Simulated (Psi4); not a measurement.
# PBE0/def2-SVP (core potential) run of HfCl4 (hafnium tetrachloride)

Aim: the vertical singlet–triplet gap of HfCl4 (hafnium tetrachloride) at PBE0/def2-SVP (core potential), from 2 runs. 

The calculation is run with Psi4 1.11.

7 further runs of the same task are left out: 6 that didn't finish, 1 set aside as unsound or not needed. Runs told in other sessions of the task aren't counted.

### Step 1. The molecule

HfCl4 has 5 atoms, charge 0, and is taken as a singlet. As SMILES, `[Cl][Hf]([Cl])([Cl])[Cl]`. The shape is that of a PBE0-D4/def2-TZVP optimisation.

Bond lengths: Cl1–Hf2 2.318 Å, Hf2–Cl3 2.318 Å, Hf2–Cl4 2.318 Å, Hf2–Cl5 2.318 Å. Angles: Cl1–Hf2–Cl3 109.5°, Cl1–Hf2–Cl4 109.5°, Cl1–Hf2–Cl5 109.5°, Cl3–Hf2–Cl4 109.5°, Cl3–Hf2–Cl5 109.5°, Cl4–Hf2–Cl5 109.5°.

### Step 2. The energy at PBE0/def2-SVP (core potential)

job.dat

```
memory 2.2 GB

molecule m {
  0 1
  Cl    -0.09433513    -0.41294295     4.35969266
  Hf     0.00022677    -0.00005669     0.00005669
  Cl     2.84641887    -2.87570963    -1.67815239
  Cl    -3.99146062    -0.77786796    -1.62658176
  Cl     1.23915011     4.06657724    -1.05501520
  units au
  symmetry c1
}

set {
  basis                def2-SVP
  puream               true
  e_convergence        1e-09
  d_convergence        1e-08
  scf_type             pk
  dft_radial_points    99
  dft_spherical_points 590
}

result, w = energy('pbe0', return_wfn=True)
oeprop(w, 'QUADRUPOLE', 'DIPOLE', 'WIBERG_LOWDIN_INDICES', title='PBE0')
```

The run is started by

```
$ psi4 -n 1 job.dat job.out
```

job.out:

```text
[...]
    !!!  WARNING: ECP capability is in beta. Please check occupations closely.  !!!
[...]
  Running in c1 symmetry.
[...]
  Nuclear repulsion =  428.719924223727617
[...]
  Multiplicity = 1
[...]
  Nalpha       = 40
  Nbeta        = 40
[...]
    Number of basis functions: 104
[...]
   @RKS iter   1: -1887.87593005134909   -2.83783e-01   3.69767e-03 DIIS/ADIIS
[...]
   @RKS iter  10: -1887.95196552732250   -2.77396e-11   7.76353e-09 DIIS
[...]
    Orbital Energies [Eh]
    ---------------------
    Doubly Occupied:
       1A   -101.701457     2A   -101.701419     3A   -101.701414
       4A   -101.701411     5A     -9.553729     6A     -9.553712
       7A     -9.553707     8A     -9.553703     9A     -7.290030
      10A     -7.290014    11A     -7.290011    12A     -7.290004
      13A     -7.287642    14A     -7.287641    15A     -7.287626
      16A     -7.287624    17A     -7.287621    18A     -7.287609
      19A     -7.287607    20A     -7.287605    21A     -2.582571
      22A     -1.418199    23A     -1.418196    24A     -1.418194
      25A     -0.860790    26A     -0.846777    27A     -0.846770
      28A     -0.846765    29A     -0.436039    30A     -0.413405
      31A     -0.413398    32A     -0.413394    33A     -0.397764
      34A     -0.397764    35A     -0.377992    36A     -0.377989
[...]
  @RKS Final Energy: -1887.95196552732250
   => Energetics <=
    Nuclear Repulsion Energy =            428.7199242237276167
    One-Electron Energy =               -3475.3173549288617323
    Two-Electron Energy =                1248.1409412187695125
    DFT Exchange-Correlation Energy =     -89.4954760409577261
    Empirical Dispersion Energy =           0.0000000000000000
    VV10 Nonlocal Energy =                  0.0000000000000000
    Total Energy =                      -1887.9519655273224998
[...]
 Multipole Moments:
 ------------------------------------------------------------------------------------
     Multipole            Electronic (a.u.)      Nuclear  (a.u.)        Total (a.u.)
 ------------------------------------------------------------------------------------
 L = 1.  Multiply by 2.5417464519 to convert [e a0] to [Debye]
 Dipole X            :          0.0094539           -0.0093576            0.0000963
 Dipole Y            :         -0.0023574            0.0023394           -0.0000180
 Dipole Z            :          0.0023781           -0.0023393            0.0000388
 Magnitude           :                                                    0.0001054
 L = 2.  Multiply by 1.3450342976 to convert [e a0^2] to [Debye ang]
 Quadrupole XX       :       -491.2989321          434.8302581          -56.4686740
 Quadrupole XY       :          0.0449362           -0.0440332            0.0009030
[...]
```

Wall time 7.5 s (1 thread of Intel Xeon 6975P-C (Granite Rapids), shared host); peak memory 0.98 GiB.

### Step 3. The triplet: energy and gradient at UPBE0/def2-SVP (core potential)

calc.dat

```
memory 2.2 GB

molecule {
  0 3
  Cl    -0.049920    -0.218520     2.307050
  Hf     0.000120    -0.000030     0.000030
  Cl     1.506260    -1.521760    -0.888040
  Cl    -2.112190    -0.411630    -0.860750
  Cl     0.655730     2.151940    -0.558290
  units angstrom
  symmetry c1
}

set {
  basis                def2-SVP
  reference            uks
  puream               true
  e_convergence        1e-09
  d_convergence        1e-08
  scf_type             pk
  dft_radial_points    99
  dft_spherical_points 590
  maxiter              100
}

gradient('pbe0')
print_variables()
```

The run is started by

```
$ psi4 calc.dat calc.out -n 1
```

calc.out (excerpt; [...] marks lines left out):

```text
[...]
  Running in c1 symmetry.
[...]
  Nuclear repulsion =  428.719924123806209
[...]
  Multiplicity = 3
[...]
  Nalpha       = 41
  Nbeta        = 39
[...]
    Number of basis functions: 104
[...]
   @UKS iter   1: -1887.64305911740576   -9.95741e-02   3.60336e-03 DIIS/ADIIS
[...]
   @UKS iter  56: -1887.73051474449699   -2.13731e-11   7.92951e-09 DIIS
[...]
   @S^2 Observed:                2.005728303E+00
[...]
  @UKS Final Energy: -1887.73051474449699
   => Energetics <=
    Nuclear Repulsion Energy =            428.7199241238062086
    One-Electron Energy =               -3475.7356550479789803
    Two-Electron Energy =                1248.8273740210265714
    DFT Exchange-Correlation Energy =     -89.5421578413509565
    Empirical Dispersion Energy =           0.0000000000000000
    VV10 Nonlocal Energy =                  0.0000000000000000
    Total Energy =                      -1887.7305147444969862
  UHF NO Occupations:
  HONO-2 :   39  A 1.9989010
  HONO-1 :   40  A 1.0000000
[...]
 Multipole Moments:
 ------------------------------------------------------------------------------------
     Multipole            Electronic (a.u.)      Nuclear  (a.u.)        Total (a.u.)
 ------------------------------------------------------------------------------------
 L = 1.  Multiply by 2.5417464519 to convert [e a0] to [Debye]
 Dipole X            :          0.1073282           -0.0093575            0.0979708
 Dipole Y            :         -0.1202110            0.0023394           -0.1178716
 Dipole Z            :          0.0980906           -0.0023394            0.0957512
 Magnitude           :                                                    0.1807216
[...]
  -Total Gradient:
     Atom            X                  Y                   Z
    ------   -----------------  -----------------  -----------------
       1       -0.001903127589     0.006560361217    -0.038172016905
       2        0.003287450239    -0.004024042425     0.003261839221
       3       -0.025891714083     0.026666799912     0.011075311679
       4        0.033378816880     0.004946159783     0.014233233949
       5       -0.008894378043    -0.034145695397     0.009618489308
[...]
```

Wall time 44 s (1 thread of Intel Xeon 6975P-C (Granite Rapids), shared host); peak memory 0.98 GiB.

### Step 4. What came out

At PBE0/def2-SVP (core potential):

```
                                        quantity           value
                           singlet: total energy  -1887.95197 Eh
                          singlet: dipole moment          0.00 D
                            singlet: HOMO energy        -9.75 eV
                            singlet: LUMO energy        -2.16 eV
                          singlet: HOMO–LUMO gap         7.58 eV
                           triplet: total energy  -1887.73051 Eh
                          triplet: dipole moment          0.46 D
     triplet: HOMO energy (highest over α and β)        -3.64 eV
                                   triplet: ⟨S²⟩           2.006
               triplet: largest force on an atom      1.994 eV/Å
vertical energy of the triplet above the singlet        6.026 eV
```

At this shape the triplet lies 6.03 eV (581 kJ/mol) above the singlet.
